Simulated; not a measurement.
# CaOs3: one candidate structure, part 2 of 3

Aim: relax CaOs3 from this start, Ni3Sn (D0_19) type (P6_3/mmc, No. 194), and see where it ends.

DFT PBE, scalar-relativistic, plane waves, PAW. The steps go on from the part before.

### Step 4. Relaxing cell and atoms

The input, input.yaml:

```yaml
crystal:
  lattice:
    - [5.7878997835, 0.0, 0.0]
    - [-2.8939498918, 5.0124682471, 0.0]
    - [0.0, 0.0, 4.5414769185]
  atoms:
    - { symbol: Ca, position: [0.3333333333, 0.6666666667, 0.25] }
    - { symbol: Ca, position: [0.6666666667, 0.3333333333, 0.75] }
    - { symbol: Os, position: [0.8403345615, 0.680669123, 0.25] }
    - { symbol: Os, position: [0.1596654385, 0.8403345615, 0.75] }
    - { symbol: Os, position: [0.319330877, 0.1596654385, 0.25] }
    - { symbol: Os, position: [0.1596654385, 0.319330877, 0.75] }
    - { symbol: Os, position: [0.8403345615, 0.1596654385, 0.25] }
    - { symbol: Os, position: [0.680669123, 0.8403345615, 0.75] }
basis:
  ecutwfc: 420
kpoints:
  mp_grid: { grid: [6, 6, 8] }
hamiltonian:
  xc: pbe
scf:
  occupations: { method: gaussian, width: 0.1 }
output:
  forces: true
  stress: true
  eigenvalues: true
relax:
  adjacent_minimum: "off"
  f_tol: 0.01
  max_steps: 80
  cell: { stress_tol: 0.05 }
```

Command:

```
> dft run input.yaml --threads 1 --pin off --max-ram 2560MiB --backend cpu --events-out ev --progress --plain --runs-dir out
```

The log of the run:

```text
Warning: RAYON_NUM_THREADS=1 ignored (pool sized by the plan → 1); use --threads N
Engine: dft, aarch64-unknown-linux-gnu
Pseudopotentials: kind: paw
Pseudopotential: Ca, paw, valence charge 10, recommended cutoff 420 eV (normal), Ca.paw
Pseudopotential: Os, paw, valence charge 16, recommended cutoff 420 eV (normal), Os.paw
Functional definition: PBE
  parameter kappa = 0.804
  parameter beta = 0.06672455060314922
  exchange = pbe_x(kappa = kappa, mu = beta*pi^2/3)
  correlation = pbe_c(beta = beta)
Crystal: 8 atoms, lattice volume = 131.756 Å³
Basis set: ecut = 420 eV, 2595 PW (Γ), exchange–correlation on 80×80×64 points (8 copies of the dense FFT grid, shifted against one another)
Bands: 70, of which v1, the nominal top of the filled ones, is band 58 counted from 1 (57 counted from 0)
Symmetry: 24 space group operations
Space group: P63/mmc (ITA 194), of the structure as read, at distance tolerance 5.1e-5 Å
k-points: 35 of 288
Non-local potential: Ca, projectors of the file, l = 0: 3, l = 1: 2, l = 2: 2
Non-local potential: Os, projectors of the file, l = 0: 3, l = 1: 2, l = 2: 2, l = 3: 1
PAW form: soft (Blöchl's): semilocal exchange-correlation on the pseudo side does not see the compensation charge
PAW one-centre angular grid: Ca, 110 points (default); XC on 64 Gauss nodes
PAW one-centre angular grid: Os, 590 points (default); XC on 64 Gauss nodes
Initial density: superposition of atomic densities (neutral atoms: chi_scale 0, normalization atom), corrected by the library's trained network
Initial wavefunctions: pseudopotential atomic-orbital guess
Functional: x = pbe(κ = 0.804, μ = 0.2195149727645171), c = pbe(β = 0.06672455060314922)
SCF iter   1: F=—  HF=-71934.074434 eV  |F-HF|=—  |Δ(HF+E_count)|=         —  Δρ=7.73e-3  dr2=6.79e-2  ethr=1.77e-3  ⟨swp⟩=5.6  Hψ=8762  notcnv=0
preconditioner: auto → Kerker (q_TF=auto, 2.671 Å⁻¹)  [metal: Δε(μ)=0.025 eV  Ē_g=7.838 eV  σ=0.100 eV  W_gap=0.14  n_scr=44 (ndim 8)  ℏωp=25.9 eV  f_vac=0.000  D(μ)=9.91/eV (n_scr^D=118)]
SCF iter   2: F=—  HF=-71934.068841 eV  |F-HF|=—  |Δ(HF+E_count)|=   5.59e-3  Δρ=4.40e-3  dr2=2.60e-2  ethr=5.85e-5  ⟨swp⟩=1.1  Hψ=2839  notcnv=0
SCF iter   3: F=—  HF=-71934.065600 eV  |F-HF|=—  |Δ(HF+E_count)|=   3.24e-3  Δρ=4.99e-4  dr2=2.44e-4  ethr=2.24e-5  ⟨swp⟩=2.0  Hψ=3205  notcnv=0
SCF iter   4: F=—  HF=-71934.065577 eV  |F-HF|=—  |Δ(HF+E_count)|=   2.27e-5  Δρ=1.40e-4  dr2=1.85e-5  ethr=2.10e-7  ⟨swp⟩=2.0  Hψ=3275  notcnv=0
SCF iter   5: F=—  HF=-71934.065525 eV  |F-HF|=—  |Δ(HF+E_count)|=   5.28e-5  Δρ=3.57e-5  dr2=1.15e-6  ethr=1.59e-8  ⟨swp⟩=2.4  Hψ=3401  notcnv=0
SCF iter   6: F=-71934.065525 eV  HF=-71934.065525 eV  |F-HF|=3.78e-9  |Δ(HF+E_count)|=   1.73e-7  Δρ=6.65e-6  dr2=3.83e-8  ethr=8.62e-11  ⟨swp⟩=8.0  Hψ=10192  notcnv=0
SCF 1 converged in 6 iterations: F = -71934.065525 eV  dr2 = 3.83e-8
relax step   1: F+E_penalty+E_count = -71934.06552475 eV  Δ(F+E_penalty+E_count) = +0.000e0 eV  max|allowed force component| = 2.610e-2 eV/Å  Δτ_max = 0.0000 Å  P = -0.281 GPa  Ω = 131.756 Å³  (6 SCF iters, dr2 threshold 1.00e-7 eV, accepted)
Crystal: 8 atoms, lattice volume = 130.777 Å³
Initial density: handed on by an earlier stage of this run
Initial wavefunctions: those handed on with the density
iter 1 solved again at ethr=1.34e-5 eV; its pass at ethr=3.10e-3 eV (dr2=1.56e-2 eV) is discarded
SCF iter   1: F=—  HF=-71934.075118 eV  |F-HF|=—  |Δ(HF+E_count)|=         —  Δρ=3.92e-3  dr2=1.46e-2  ethr=1.34e-5  ⟨swp⟩=1.3  Hψ=10880  notcnv=0
preconditioner: auto → Kerker (q_TF=auto, 2.674 Å⁻¹)  [metal: Δε(μ)=0.012 eV  Ē_g=7.876 eV  σ=0.100 eV  W_gap=0.07  n_scr=44 (ndim 8)  ℏωp=26.0 eV  f_vac=0.000  D(μ)=9.79/eV (n_scr^D=118)]
SCF iter   2: F=—  HF=-71934.072013 eV  |F-HF|=—  |Δ(HF+E_count)|=   3.10e-3  Δρ=1.84e-3  dr2=3.93e-3  ethr=1.26e-5  ⟨swp⟩=1.0  Hψ=2450  notcnv=0
SCF iter   3: F=—  HF=-71934.070904 eV  |F-HF|=—  |Δ(HF+E_count)|=   1.11e-3  Δρ=3.37e-4  dr2=1.78e-4  ethr=3.39e-6  ⟨swp⟩=2.1  Hψ=3087  notcnv=0
SCF iter   4: F=—  HF=-71934.070779 eV  |F-HF|=—  |Δ(HF+E_count)|=   1.25e-4  Δρ=6.88e-5  dr2=4.38e-6  ethr=1.53e-7  ⟨swp⟩=2.0  Hψ=3241  notcnv=0
iter 5 did not close the SCF: its close was put off for the readings that it lacked (scf_convergence_deferred on its scf_iter line)
SCF iter   5: F=-71934.070779 eV  HF=-71934.070779 eV  |F-HF|=8.41e-8  |Δ(HF+E_count)|=   2.20e-7  Δρ=1.22e-5  dr2=1.99e-7  ethr=3.77e-9  ⟨swp⟩=2.1  Hψ=3544  notcnv=0
SCF iter   6: F=-71934.070779 eV  HF=-71934.070779 eV  |F-HF|=2.05e-9  |Δ(HF+E_count)|=   1.71e-8  Δρ=3.09e-6  dr2=8.77e-9  ethr=1.72e-10  ⟨swp⟩=1.3  Hψ=6343  notcnv=0
SCF 2 converged in 6 iterations: F = -71934.070779 eV  dr2 = 8.77e-9
relax step   2: F+E_penalty+E_count = -71934.07077905 eV  Δ(F+E_penalty+E_count) = -5.254e-3 eV  max|allowed force component| = 5.232e-2 eV/Å  Δτ_max = 0.0020 Å  P = +0.984 GPa  Ω = 130.777 Å³  energy of the carried Pulay correction = +2.826e-4 eV  (6 SCF iters, dr2 threshold 8.00e-7 eV, accepted)
Crystal: 8 atoms, lattice volume = 131.656 Å³
iter 1 solved again at ethr=2.44e-6 eV; its pass at ethr=3.10e-3 eV (dr2=2.83e-3 eV) is discarded
SCF iter   1: F=—  HF=-71934.074839 eV  |F-HF|=—  |Δ(HF+E_count)|=         —  Δρ=1.35e-3  dr2=2.81e-3  ethr=2.44e-6  ⟨swp⟩=2.0  Hψ=10278  notcnv=0
preconditioner: auto → Kerker (q_TF=auto, 2.671 Å⁻¹)  [metal: Δε(μ)=0.005 eV  Ē_g=7.831 eV  σ=0.100 eV  W_gap=0.03  n_scr=44 (ndim 8)  ℏωp=25.9 eV  f_vac=0.000  D(μ)=10.09/eV (n_scr^D=130)]
SCF iter   2: F=—  HF=-71934.074310 eV  |F-HF|=—  |Δ(HF+E_count)|=   5.29e-4  Δρ=6.50e-4  dr2=7.98e-4  ethr=2.42e-6  ⟨swp⟩=1.3  Hψ=2465  notcnv=0
SCF iter   3: F=—  HF=-71934.074032 eV  |F-HF|=—  |Δ(HF+E_count)|=   2.78e-4  Δρ=1.29e-4  dr2=4.06e-5  ethr=6.88e-7  ⟨swp⟩=2.0  Hψ=3232  notcnv=0
SCF iter   4: F=—  HF=-71934.074019 eV  |F-HF|=—  |Δ(HF+E_count)|=   1.24e-5  Δρ=3.09e-5  dr2=8.12e-7  ethr=3.50e-8  ⟨swp⟩=2.0  Hψ=3319  notcnv=0
iter 5 did not close the SCF: its close was put off for the readings that it lacked (scf_convergence_deferred on its scf_iter line)
SCF iter   5: F=-71934.074019 eV  HF=-71934.074019 eV  |F-HF|=2.04e-8  |Δ(HF+E_count)|=   1.35e-8  Δρ=6.15e-6  dr2=4.39e-8  ethr=7.00e-10  ⟨swp⟩=2.0  Hψ=3450  notcnv=0
SCF iter   6: F=-71934.074019 eV  HF=-71934.074019 eV  |F-HF|=7.28e-11  |Δ(HF+E_count)|=   4.70e-9  Δρ=1.51e-6  dr2=1.94e-9  ethr=3.79e-11  ⟨swp⟩=1.0  Hψ=6160  notcnv=0
SCF 3 converged in 6 iterations: F = -71934.074019 eV  dr2 = 1.94e-9
relax step   3: F+E_penalty+E_count = -71934.07401941 eV  Δ(F+E_penalty+E_count) = -3.240e-3 eV  max|allowed force component| = 6.039e-3 eV/Å  Δτ_max = 0.0003 Å  P = -0.378 GPa  Ω = 131.656 Å³  energy of the carried Pulay correction = +2.860e-5 eV  (6 SCF iters, dr2 threshold 8.00e-7 eV, accepted)
Crystal: 8 atoms, lattice volume = 131.403 Å³
iter 1 solved again at ethr=1.36e-7 eV; its pass at ethr=3.10e-3 eV (dr2=1.57e-4 eV) is discarded
SCF iter   1: F=—  HF=-71934.074521 eV  |F-HF|=—  |Δ(HF+E_count)|=         —  Δρ=2.73e-4  dr2=1.82e-4  ethr=1.36e-7  ⟨swp⟩=2.0  Hψ=9634  notcnv=0
preconditioner: auto → Kerker (q_TF=auto, 2.672 Å⁻¹)  [metal: Δε(μ)=0.003 eV  Ē_g=7.848 eV  σ=0.100 eV  W_gap=0.01  n_scr=44 (ndim 8)  ℏωp=25.9 eV  f_vac=0.000  D(μ)=10.05/eV (n_scr^D=118)]
SCF iter   2: F=—  HF=-71934.074428 eV  |F-HF|=—  |Δ(HF+E_count)|=   9.26e-5  Δρ=1.30e-4  dr2=5.16e-5  ethr=1.36e-7  ⟨swp⟩=2.0  Hψ=2727  notcnv=0
SCF iter   3: F=—  HF=-71934.074416 eV  |F-HF|=—  |Δ(HF+E_count)|=   1.18e-5  Δρ=2.81e-5  dr2=3.36e-6  ethr=4.44e-8  ⟨swp⟩=2.0  Hψ=3260  notcnv=0
iter 4 did not close the SCF: its close was put off for the readings that it lacked (scf_convergence_deferred on its scf_iter line)
SCF iter   4: F=-71934.074415 eV  HF=-71934.074415 eV  |F-HF|=2.35e-8  |Δ(HF+E_count)|=   8.27e-7  Δρ=8.52e-6  dr2=6.67e-8  ethr=2.90e-9  ⟨swp⟩=2.0  Hψ=3296  notcnv=0
iter 5 did not close the SCF: its close was put off for the readings that it lacked (scf_convergence_deferred on its scf_iter line)
SCF iter   5: F=-71934.074415 eV  HF=-71934.074415 eV  |F-HF|=2.52e-9  |Δ(HF+E_count)|=   1.15e-8  Δρ=1.42e-6  dr2=3.70e-9  ethr=5.75e-11  ⟨swp⟩=2.0  Hψ=3413  notcnv=0
SCF iter   6: F=-71934.074415 eV  HF=-71934.074415 eV  |F-HF|=1.02e-10  |Δ(HF+E_count)|=  8.44e-10  Δρ=3.98e-7  dr2=1.69e-10  ethr=3.19e-12  ⟨swp⟩=1.1  Hψ=6339  notcnv=0
SCF 4 converged in 6 iterations: F = -71934.074415 eV  dr2 = 1.69e-10
relax step   4: F+E_penalty+E_count = -71934.07441542 eV  Δ(F+E_penalty+E_count) = -3.960e-4 eV  max|allowed force component| = 6.868e-3 eV/Å  Δτ_max = 0.0000 Å  P = +0.017 GPa  Ω = 131.403 Å³  energy of the carried Pulay correction = +1.015e-4 eV  (6 SCF iters, dr2 threshold 5.88e-7 eV, accepted)
Initial wavefunctions: pseudopotential atomic-orbital guess (no wavefunctions were taken with the density)
iter 1 solved again at ethr=1.44e-7 eV; its pass at ethr=3.10e-3 eV (dr2=1.67e-4 eV) is discarded
SCF iter   1: F=—  HF=-71934.074348 eV  |F-HF|=—  |Δ(HF+E_count)|=         —  Δρ=1.12e-4  dr2=4.20e-7  ethr=1.44e-7  ⟨swp⟩=3.0  Hψ=14349  notcnv=0
preconditioner: auto → Kerker (q_TF=auto, 2.672 Å⁻¹)  [metal: Δε(μ)=0.002 eV  Ē_g=7.847 eV  σ=0.100 eV  W_gap=0.01  n_scr=44 (ndim 8)  ℏωp=25.9 eV  f_vac=0.000  D(μ)=10.06/eV (n_scr^D=118)]
SCF iter   2: F=—  HF=-71934.074318 eV  |F-HF|=—  |Δ(HF+E_count)|=   2.99e-5  Δρ=5.68e-5  dr2=1.06e-7  ethr=3.62e-10  ⟨swp⟩=2.1  Hψ=4069  notcnv=0
SCF iter   3: F=—  HF=-71934.074329 eV  |F-HF|=—  |Δ(HF+E_count)|=   1.03e-5  Δρ=1.05e-6  dr2=2.82e-10  ethr=9.14e-11  ⟨swp⟩=1.5  Hψ=2623  notcnv=0
iter 4 did not close the SCF: its close was put off for the readings that it lacked (scf_convergence_deferred on its scf_iter line)
SCF iter   4: F=-71934.074329 eV  HF=-71934.074329 eV  |F-HF|=5.82e-11  |Δ(HF+E_count)|=   1.75e-9  Δρ=1.85e-7  dr2=1.46e-11  ethr=1.00e-12  ⟨swp⟩=1.6  Hψ=2901  notcnv=0
iter 5 did not close the SCF: its close was put off for the readings that it lacked (scf_convergence_deferred on its scf_iter line)
SCF iter   5: F=-71934.074329 eV  HF=-71934.074329 eV  |F-HF|=2.91e-11  |Δ(HF+E_count)|=  4.37e-11  Δρ=2.12e-8  dr2=4.79e-13  ethr=1.00e-12  ⟨swp⟩=1.0  Hψ=2450  notcnv=0
iter 6 did not close the SCF: its close was put off for the readings that it lacked (scf_convergence_deferred on its scf_iter line)
SCF iter   6: F=-71934.074329 eV  HF=-71934.074329 eV  |F-HF|=0.00e0  |Δ(HF+E_count)|=    0.00e0  Δρ=5.89e-9  dr2=5.24e-14  ethr=1.00e-12  ⟨swp⟩=1.0  Hψ=2450  notcnv=0
iter 7 did not close the SCF: its close was put off for the readings that it lacked (scf_convergence_deferred on its scf_iter line)
SCF iter   7: F=-71934.074329 eV  HF=-71934.074329 eV  |F-HF|=1.46e-11  |Δ(HF+E_count)|=  1.46e-11  Δρ=1.13e-9  dr2=2.10e-15  ethr=1.00e-12  ⟨swp⟩=1.0  Hψ=2450  notcnv=0
SCF iter   8: F=-71934.074329 eV  HF=-71934.074329 eV  |F-HF|=0.00e0  |Δ(HF+E_count)|=  1.46e-11  Δρ=1.75e-10  dr2=4.24e-17  ethr=1.00e-12  ⟨swp⟩=1.0  Hψ=5040  notcnv=0
SCF 5 converged in 8 iterations: F = -71934.074329 eV  dr2 = 4.24e-17
relax step   5: F+E_penalty+E_count = -71934.07432856 eV  Δ(F+E_penalty+E_count) = +8.686e-5 eV  max|allowed force component| = 6.909e-3 eV/Å  Δτ_max = 0.0000 Å  P = +0.018 GPa  Ω = 131.403 Å³  stress off target by 4.18e-2 GPa  SCF on the basis re-selected at this cell (its energy is not comparable with the rows above)  (8 SCF iters)
basis re-selected at this cell: Δ(F+E_penalty+E_count) = +8.686e-5 eV, ΔP = +0.000 GPa vs the last step (what re-selecting the basis moved, of the pressure what is left beyond the Pulay correction that the steps carried, after the strain that the cell walked since its last selection, with what the two solves' SCF thresholds leave and, on support functions, any second-order correction that the steps lacked; it is no measure of the basis error at this ecutwfc). This SCF's stress stands 4.18e-2 GPa from its target on what of the cell is left free (relax.cell.stress_tol is 5.00e-2 GPa) and its largest allowed force component is 6.91e-3 eV/Å (relax.f_tol is 1.00e-2 eV/Å): within both
SCF converged after 8 iterations
Free energy (F): -71934.074329 eV
Harris-Foulkes:  -71934.074329 eV  (|F-HF|=0.00e0)
Internal energy: -71934.024041 eV  (E = F + TS)
E sigma→0 (E₀):  -71934.049185 eV
Entropy (-TS):   -0.050288 eV (-6.286 meV/atom)
Fermi energy:    19.176419 eV
--- Per-component energies (eV) ---
  E_band       = -963.278387
  E_kinetic    = 3940.056756
  E_local      = -7290.445002  (includes V_loc(G=0)·N_el)
  E_nonlocal   = 118.386683
  E_hartree    = 2849.444547
  E_xc         = -1872.680322
  E_vxc        = -2043.832078  (∫ρ·V_xc dr)
  E_paw        = -55787.669510  (= ΣΔE_a)
  E_vpaw       = -1386.333391  (= ΣTr[D̂ρ^β])
  E_aug_tail   = -0.000448  (compensation charges beyond the density's cutoff)
  E_ewald      = -13891.116744
  E_smearing   = -0.050288  (= −TS)
  E_closure    = 0.000000  (closes the sum)
  Σ components = -71934.074329   (vs F -71934.074329, Δ=0.00e0)
--- Forces (eV/Å), atoms counted from 1 ---
  atom   1  Ca     0.00000000     0.00000000    -0.00000000
  atom   2  Ca    -0.00000000    -0.00000000     0.00000000
  atom   3  Os     0.00000000    -0.00690946    -0.00000000
  atom   4  Os     0.00598377    -0.00345473     0.00000000
  atom   5  Os     0.00598377     0.00345473     0.00000000
  atom   6  Os    -0.00000000     0.00690946     0.00000000
  atom   7  Os    -0.00598377     0.00345473     0.00000000
  atom   8  Os    -0.00598377    -0.00345473     0.00000000
  max |Σ_I F_I| component: 4.34e-18 eV/Å
--- Stress (GPa, compression-positive) ---
        0.005747      -0.000000       0.000000
       -0.000000       0.005747      -0.000000
        0.000000      -0.000000       0.041841
  P = ⅓ Tr σ = 0.0178 GPa (0.178 kbar)
--- Band table (eV; the first three rows and the last of 35) ---
  k-point 0: bands = ["-66.6221", "-66.5860", "-66.5860", "-66.5780", "-66.5641", "-66.5641", "-26.3562", "-26.3513", "-26.2357", "-26.1669", "-26.1669", "-26.0869", "-26.0869", "-26.0833", "-26.0833", "-25.9280", "-25.9050", "-25.9050", "-25.8486", "-25.8486", "-25.8156", "-25.8100", "-25.8100", "-25.7483", "-19.2108", "-19.1978", "-0.5158", "-0.5110", "-0.5110", "-0.4512", "-0.4465", "-0.4465", "10.9058", "13.7340", "14.1940", "14.1940", "14.2727", "14.3176", "14.4526", "14.4526", "15.2898", "15.3258", "15.3258", "16.6611", "17.0363", "17.0363", "17.2493", "17.6291", "17.6291", "18.0572", "18.0572", "18.1843", "18.8507", "18.8507", "18.9046", "18.9046", "19.0535", "19.0535", "19.3801", "19.3801", "19.7058", "20.6326", "20.6899", "21.2314", "21.6669", "21.7688", "23.0521", "23.0521", "23.5413", "23.5413"]
  k-point 1: bands = ["-66.6204", "-66.5851", "-66.5851", "-66.5796", "-66.5650", "-66.5650", "-26.3547", "-26.3476", "-26.2243", "-26.1948", "-26.1948", "-26.1015", "-26.1015", "-26.0477", "-26.0477", "-25.9212", "-25.9035", "-25.9035", "-25.8482", "-25.8482", "-25.8337", "-25.8046", "-25.8046", "-25.7552", "-19.2097", "-19.1979", "-0.5167", "-0.5073", "-0.5073", "-0.4593", "-0.4471", "-0.4471", "11.0672", "13.6506", "14.0144", "14.0144", "14.2180", "14.3755", "14.5194", "14.5194", "15.5447", "15.6194", "15.6194", "16.5286", "16.5286", "16.7565", "16.7913", "17.6848", "17.6848", "18.2698", "18.2698", "18.4389", "18.6315", "18.6315", "18.7211", "18.7211", "19.5049", "19.5049", "19.7185", "19.7185", "19.8491", "19.8927", "20.9934", "21.2280", "21.4489", "21.6509", "22.8937", "22.8937", "23.5409", "23.5409"]
  k-point 2: bands = ["-66.6156", "-66.5844", "-66.5828", "-66.5828", "-66.5673", "-66.5673", "-26.3505", "-26.3411", "-26.2261", "-26.2261", "-26.1871", "-26.1437", "-26.1437", "-25.9854", "-25.9854", "-25.9020", "-25.9012", "-25.9012", "-25.8844", "-25.8456", "-25.8456", "-25.7971", "-25.7971", "-25.7749", "-19.2069", "-19.1983", "-0.5187", "-0.4970", "-0.4970", "-0.4787", "-0.4501", "-0.4501", "11.5175", "13.4340", "13.8218", "13.8218", "14.2501", "14.5293", "14.6733", "14.6733", "15.7423", "15.7423", "15.9532", "15.9773", "15.9773", "16.0395", "17.1763", "17.9987", "17.9987", "18.2747", "18.2747", "18.4628", "18.5153", "18.5153", "18.7889", "18.8024", "18.8024", "19.7111", "19.7111", "20.4527", "20.5833", "20.6570", "20.6570", "21.0898", "21.3128", "21.6054", "22.3520", "22.3520", "23.5178", "23.5178"]
  k-point 34: bands = ["-66.5941", "-66.5941", "-66.5810", "-66.5810", "-66.5751", "-66.5751", "-26.2531", "-26.2531", "-26.2106", "-26.2106", "-26.2048", "-26.2048", "-26.0078", "-26.0078", "-25.9887", "-25.9887", "-25.8980", "-25.8980", "-25.8819", "-25.8819", "-25.8600", "-25.8600", "-25.8235", "-25.8235", "-19.1939", "-19.1939", "-0.5629", "-0.5629", "-0.5134", "-0.5134", "-0.4604", "-0.4604", "13.7318", "13.7318", "14.4683", "14.4683", "15.0490", "15.0490", "15.7859", "15.7859", "15.9596", "15.9596", "16.1773", "16.1773", "16.4515", "16.4515", "16.5655", "16.5655", "17.2486", "17.2486", "17.3584", "17.3584", "17.5922", "17.5922", "18.4547", "18.4547", "18.7653", "18.7653", "19.5039", "19.5039", "19.5957", "19.5957", "19.6872", "19.6872", "20.9346", "20.9346", "21.5045", "21.5045", "23.7477", "23.7477"]
--- Relaxed structure (4 steps of the walk, 4 accepted, 1 SCFs on fresh bases) ---
  F+E_penalty+E_count = -71934.07432856 eV   max|allowed force component| = 6.909e-3 eV/Å   (the final SCF, on the basis selected at the relaxed cell)
  cell:  # Å, volume = 131.4032 Å³
    - [5.756153803354317, 2.870902018301521e-11, -1.3874071185855053e-33]
    - [-2.8780769017020216, 4.9849754217809, -1.456402416626179e-33]
    - [-1.0886293200006008e-33, -1.489703280000822e-33, 4.579420244982242]
  atoms:
    - { symbol: Ca, position: [0.3333333333333334, 0.6666666666666669, 0.25] }
    - { symbol: Ca, position: [0.6666666666666669, 0.33333333333333337, 0.7500000000000001] }
    - { symbol: Os, position: [0.8401042125058227, 0.6802084250116451, 0.25] }
    - { symbol: Os, position: [0.1598957874941775, 0.8401042125058223, 0.7500000000000001] }
    - { symbol: Os, position: [0.3197915749883551, 0.15989578749417754, 0.25] }
    - { symbol: Os, position: [0.1598957874941776, 0.3197915749883551, 0.7500000000000001] }
    - { symbol: Os, position: [0.8401042125058226, 0.15989578749417757, 0.25] }
    - { symbol: Os, position: [0.6802084250116452, 0.8401042125058228, 0.7500000000000001] }
```

It took 1.8 min on 1 thread of Arm Neoverse V1, shared host; peak memory 0.53 GiB.

The steps of the relaxation:

```csv
step,E - E(step 1) (eV/cell),largest force component (eV/Å),pressure (GPa),volume (Å³)
1,0.0000,0.0261,-0.28,131.76
2,-0.0053,0.0523,0.98,130.78
3,-0.0085,0.0060,-0.38,131.66
4,-0.0089,0.0069,0.02,131.40
5,-0.0088,0.0069,0.02,131.40
```

Step 1 is the start. Step 5 repeats the geometry before it on a plane-wave basis chosen anew for that cell, so its energy need not be comparable with the rows above.

|  | before | after | change |
| --- | --- | --- | --- |
| a (Å) | 5.788 | 5.756 | -0.5 % |
| b (Å) | 5.788 | 5.756 | -0.5 % |
| c (Å) | 4.541 | 4.579 | +0.8 % |
| volume (Å³/atom) | 16.47 | 16.43 | -0.3 % |
| shortest distance (Å) | 2.772 | 2.761 | -0.4 % |
| space group (0.01 Å) | P6_3/mmc | P6_3/mmc | same |

Forces and stress were held to the start's 24 operations: a distortion of lower symmetry was not tested.

[end of part 2 of 3]
